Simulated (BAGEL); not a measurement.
# singlet C2H6BFN+, step by step

We compute a single-point energy (singlet C2H6BFN+, HF/cc-pVDZ), then the energy (doublet C2H6BFN, NEVPT2(3,3)/cc-pVDZ) of C2H6BFN. 

Program for the calculation: BAGEL 1.2.2.

2 further runs of the same task are left out: 2 set aside as unsound or not needed.

### 1 The structure to begin with

The species is C2H6BFN+ (11 atoms), meant as a singlet with charge +1. SMILES of the parent species: `[CH2]N(C)BF`. The C1–H7 distance was set to 1.726 Å, away from the relaxed value. That shape belongs to the parent species and isn't relaxed for this state. At this shape a bond of the SMILES string is far longer than usual.

Bond lengths: C1–N2 1.375 Å, N2–C3 1.453 Å, N2–B4 1.409 Å, B4–F5 1.337 Å, C1–H6 1.078 Å, C3–H8 1.088 Å, C3–H9 1.093 Å, C3–H10 1.093 Å, B4–H11 1.194 Å. Some angles: C1–N2–C3 116.2°, C1–N2–B4 122.1°, C3–N2–B4 121.7°, N2–B4–F5 119.5°, N2–C1–H6 118.7°, N2–C3–H8 109.9°, N2–C3–H9 110.3°, N2–C3–H10 110.3°, N2–B4–H11 121.0°, F5–B4–H11 119.5°. A long bond or contact: C1–H7 1.726 Å.

### 2 A single-point energy at HF/cc-pVDZ (density fitting with svp-jkfit) (run 1)

Input file hf.json:

```json
{ "bagel" : [

{
  "title" : "molecule",
  "basis" : "cc-pvdz.json",
  "df_basis" : "svp-jkfit",
  "angstrom" : true,
  "geometry" : [
    { "atom" : "C", "xyz" : [       0.910459,      -0.533698,       0.853202 ] },
    { "atom" : "N", "xyz" : [       0.339759,      -0.545998,      -0.397998 ] },
    { "atom" : "C", "xyz" : [      -0.708641,       0.431902,      -0.634298 ] },
    { "atom" : "B", "xyz" : [       0.744159,      -1.453298,      -1.397698 ] },
    { "atom" : "F", "xyz" : [       0.153559,      -1.418498,      -2.596998 ] },
    { "atom" : "H", "xyz" : [       1.692959,      -1.242098,       1.073202 ] },
    { "atom" : "H", "xyz" : [       0.353500,       0.610300,       2.019600 ] },
    { "atom" : "H", "xyz" : [      -1.086241,       0.330802,      -1.649198 ] },
    { "atom" : "H", "xyz" : [      -1.533141,       0.281002,       0.067602 ] },
    { "atom" : "H", "xyz" : [      -0.319741,       1.444802,      -0.499798 ] },
    { "atom" : "H", "xyz" : [       1.607459,      -2.252198,      -1.191198 ] }
  ]
},

{
  "title" : "hf",
  "charge" : 1
},

{
  "title" : "print",
  "file" : "orbitals.molden",
  "orbitals" : true
}

]}
```

The basis set cc-pVDZ is read from a file made from the Basis Set Exchange's data (not shown).

On the command line:

```bash
$ BAGEL_NUM_THREADS=1 BAGEL hf.json > hf.out
```

Log:

```text
* using 1 threads per process

  ===============================================================
  ===============================================================

  *** Geometry ***

  { "atom" : "C", "xyz" : [      1.720518,     -1.008543,      1.612318 ] },
  { "atom" : "N", "xyz" : [      0.642051,     -1.031787,     -0.752107 ] },
  { "atom" : "C", "xyz" : [     -1.339137,      0.816176,     -1.198650 ] },
  { "atom" : "B", "xyz" : [      1.406257,     -2.746335,     -2.641266 ] },
  { "atom" : "F", "xyz" : [      0.290184,     -2.680573,     -4.907615 ] },
  { "atom" : "H", "xyz" : [      3.199229,     -2.347225,      2.028058 ] },
  { "atom" : "H", "xyz" : [      0.668018,      1.153300,      3.816491 ] },
  { "atom" : "H", "xyz" : [     -2.052698,      0.625125,     -3.116533 ] },
  { "atom" : "H", "xyz" : [     -2.897217,      0.531017,      0.127749 ] },
  { "atom" : "H", "xyz" : [     -0.604223,      2.730280,     -0.944481 ] },
  { "atom" : "H", "xyz" : [      3.037657,     -4.256037,     -2.251038 ] },

  Number of auxiliary basis functions:      487

  Since a DF basis is specified, we compute 2- and 3-index integrals:
    o Being stored without compression. Storage requirement is 0.039 GB

  Number of basis functions:      100
  Number of electrons      :       39

    * METHOD: MOLECULE                             0.24

  *** RHF ***

  === Nuclear Repulsion ===
   164.4825985177

      * DIIS with orbital gradients will be used.

  === RHF iteration (cc-pvdz.json) ===
      0       -257.28878859          0.01410990           0.06
      1       -257.44396415          0.00880873           0.06
      2       -257.50701087          0.00166575           0.06
      3       -257.51001910          0.00034327           0.09
      4       -257.51012625          0.00013054           0.09
      5       -257.51014188          0.00002891           0.09
      6       -257.51014293          0.00001060           0.11
      7       -257.51014309          0.00000231           0.07
      8       -257.51014310          0.00000061           0.06
      9       -257.51014310          0.00000027           0.07
     10       -257.51014310          0.00000011           0.06
     11       -257.51014310          0.00000005           0.06
     12       -257.51014310          0.00000002           0.06
     13       -257.51014310          0.00000001           0.06
    * SCF iteration converged.

    * Permanent dipole moment:
           (   -0.493064,    -0.772417,    -2.655354) a.u.

    * METHOD: HF                                   1.20

    * METHOD: PRINT                                0.02

  ===============================================================
```

Wall time 1.7 s (1 thread of Arm Neoverse V2, shared host); peak memory 0.14 GiB.

### 3 Doublet neutral C2H6BFN: a single-point energy at NEVPT2(3,3)/cc-pVDZ (density fitting with svp-jkfit) (run 2)

Input file input.json:

```json
{ "bagel": [

{
  "title": "molecule",
  "basis": "cc-pvdz.json",
  "df_basis": "svp-jkfit",
  "angstrom": true,
  "geometry": [
    { "atom": "C", "xyz": [       0.910459,      -0.533698,       0.853202 ] },
    { "atom": "N", "xyz": [       0.339759,      -0.545998,      -0.397998 ] },
    { "atom": "C", "xyz": [      -0.708641,       0.431902,      -0.634298 ] },
    { "atom": "B", "xyz": [       0.744159,      -1.453298,      -1.397698 ] },
    { "atom": "F", "xyz": [       0.153559,      -1.418498,      -2.596998 ] },
    { "atom": "H", "xyz": [       1.692959,      -1.242098,       1.073202 ] },
    { "atom": "H", "xyz": [       0.353500,       0.610300,       2.019600 ] },
    { "atom": "H", "xyz": [      -1.086241,       0.330802,      -1.649198 ] },
    { "atom": "H", "xyz": [      -1.533141,       0.281002,       0.067602 ] },
    { "atom": "H", "xyz": [      -0.319741,       1.444802,      -0.499798 ] },
    { "atom": "H", "xyz": [       1.607459,      -2.252198,      -1.191198 ] }
  ]
},

{ "title": "hf", "charge": 1 },

{ "title": "casscf", "nstate": 1, "nact": 3, "nclosed": 18, "nspin": 1, "active": [17, 20, 21], "maxiter": 200, "natocc": true },

{
  "title": "nevpt2",
  "nstate": 1,
  "nact": 3,
  "nclosed": 18,
  "nspin": 1,
  "active": [17, 20, 21],
  "maxiter": 200,
  "natocc": true,
  "ncore": 5
},

{ "title": "print", "file": "orbitals.molden", "orbitals": true }

]}
```

The basis set cc-pVDZ is read from a file made from the Basis Set Exchange's data (not shown).

On the command line:

```bash
$ BAGEL_NUM_THREADS=1 BAGEL input.json > input.out
```

Log:

```text
* using 1 threads per process

  ===============================================================
  ===============================================================

  *** Geometry ***

  { "atom" : "C", "xyz" : [      1.720518,     -1.008543,      1.612318 ] },
  { "atom" : "N", "xyz" : [      0.642051,     -1.031787,     -0.752107 ] },
  { "atom" : "C", "xyz" : [     -1.339137,      0.816176,     -1.198650 ] },
  { "atom" : "B", "xyz" : [      1.406257,     -2.746335,     -2.641266 ] },
  { "atom" : "F", "xyz" : [      0.290184,     -2.680573,     -4.907615 ] },
  { "atom" : "H", "xyz" : [      3.199229,     -2.347225,      2.028058 ] },
  { "atom" : "H", "xyz" : [      0.668018,      1.153300,      3.816491 ] },
  { "atom" : "H", "xyz" : [     -2.052698,      0.625125,     -3.116533 ] },
  { "atom" : "H", "xyz" : [     -2.897217,      0.531017,      0.127749 ] },
  { "atom" : "H", "xyz" : [     -0.604223,      2.730280,     -0.944481 ] },
  { "atom" : "H", "xyz" : [      3.037657,     -4.256037,     -2.251038 ] },

  Number of auxiliary basis functions:      487

  Since a DF basis is specified, we compute 2- and 3-index integrals:
    o Being stored without compression. Storage requirement is 0.039 GB

  Number of basis functions:      100
  Number of electrons      :       39

    * METHOD: MOLECULE                             0.24

  *** RHF ***

  === Nuclear Repulsion ===
   164.4825985177

      * DIIS with orbital gradients will be used.

  === RHF iteration (cc-pvdz.json) ===
      0       -257.28878859          0.01410990           0.06
      1       -257.44396415          0.00880873           0.06
      2       -257.50701087          0.00166575           0.07
      3       -257.51001910          0.00034327           0.06
      4       -257.51012625          0.00013054           0.06
      5       -257.51014188          0.00002891           0.06
      6       -257.51014293          0.00001060           0.06
      7       -257.51014309          0.00000231           0.06
      8       -257.51014310          0.00000061           0.08
      9       -257.51014310          0.00000027           0.06
     10       -257.51014310          0.00000011           0.06
     11       -257.51014310          0.00000005           0.06
     12       -257.51014310          0.00000002           0.06
     13       -257.51014310          0.00000001           0.06
    * SCF iteration converged.

    * Permanent dipole moment:
           (   -0.493064,    -0.772417,    -2.655354) a.u.

    * METHOD: HF                                   1.08

  ---------------------------
      CASSCF calculation
  ---------------------------

    ==== Active orbitals : =====
         Orbital 17
         Orbital 20
         Orbital 21
    ============================

    * nstate   :      1
    * nclosed  :     18
    * nact     :      3
    * nvirt    :     79
  === CASSCF iteration (cc-pvdz.json) ===

    * Using the second-order algorithm

      0  0      -257.70576377     1.41e-02      0.03

      1  0      -257.77245170     2.30e-03      0.41

      2  0      -257.78781186     6.74e-04      0.39

      3  0      -257.78849366     1.67e-04      0.37

      4  0      -257.78850897     3.02e-05      0.36

      5  0      -257.78850936     6.09e-06      0.36

      6  0      -257.78850938     1.34e-06      0.39

      7  0      -257.78850938     3.03e-07      0.39

      8  0      -257.78850938     6.99e-08      0.34

      9  0      -257.78850938     1.62e-08      0.32

     10  0      -257.78850938     3.79e-09      0.29

    * Second-order optimization converged. *

     guess   0:   closed 1..                  open .1.

  === FCI iteration ===

      0  0      -257.74200126     5.72e-02      0.00
      1  0      -257.78804397     3.86e-03      0.00
      2  0      -257.78850017     7.22e-04      0.00
      3  0      -257.78850938     3.34e-06      0.00
      4  0      -257.78850938     6.43e-07      0.00
      5  0      -257.78850938     2.69e-07      0.00
      6  0      -257.78850938     4.25e-08      0.00
      7  0 *    -257.78850938     1.24e-15      0.00

     * ci vector, state   0, <S^2> = 0.7500
       2a.    -0.9598446181
       .a2    -0.2372451808
       aba     0.1222374066
       aab     0.0611187063
       baa     0.0611187004

    * METHOD: CASSCF                               3.80

    * freezing 5 orbitals

  === DF-NEVPT2 calculation ===

    * 3-index integral transformation done
    * assembly done

      NEVPT2 correlation energy:   -0.6788938521      0.33

          (+0)     -0.5858154820
          (+0)'    -0.0180594525
          (+1)     -0.0186625411
          (+1)'    -0.0008638797
          (+2)     -0.0004843864
          (-1)     -0.0423295953
          (-1)'    -0.0043541320
          (-2)     -0.0083243831

      NEVPT2 total energy:       -258.4674032290

    * METHOD: NEVPT2                               0.48

    * METHOD: PRINT                                0.02

  ===============================================================
```

Wall time 6 s (1 thread of Arm Neoverse V2, shared host); peak memory 0.14 GiB.

### 4 What came out

```
                             quantity          value
      run 1, HF/cc-pVDZ: total energy  -257.51014 Eh
       run 1, HF/cc-pVDZ: HOMO energy      -18.59 eV
       run 1, HF/cc-pVDZ: LUMO energy       -4.77 eV
     run 1, HF/cc-pVDZ: HOMO–LUMO gap       13.82 eV
doublet neutral C2H6BFN: total energy  -258.46740 Eh
```
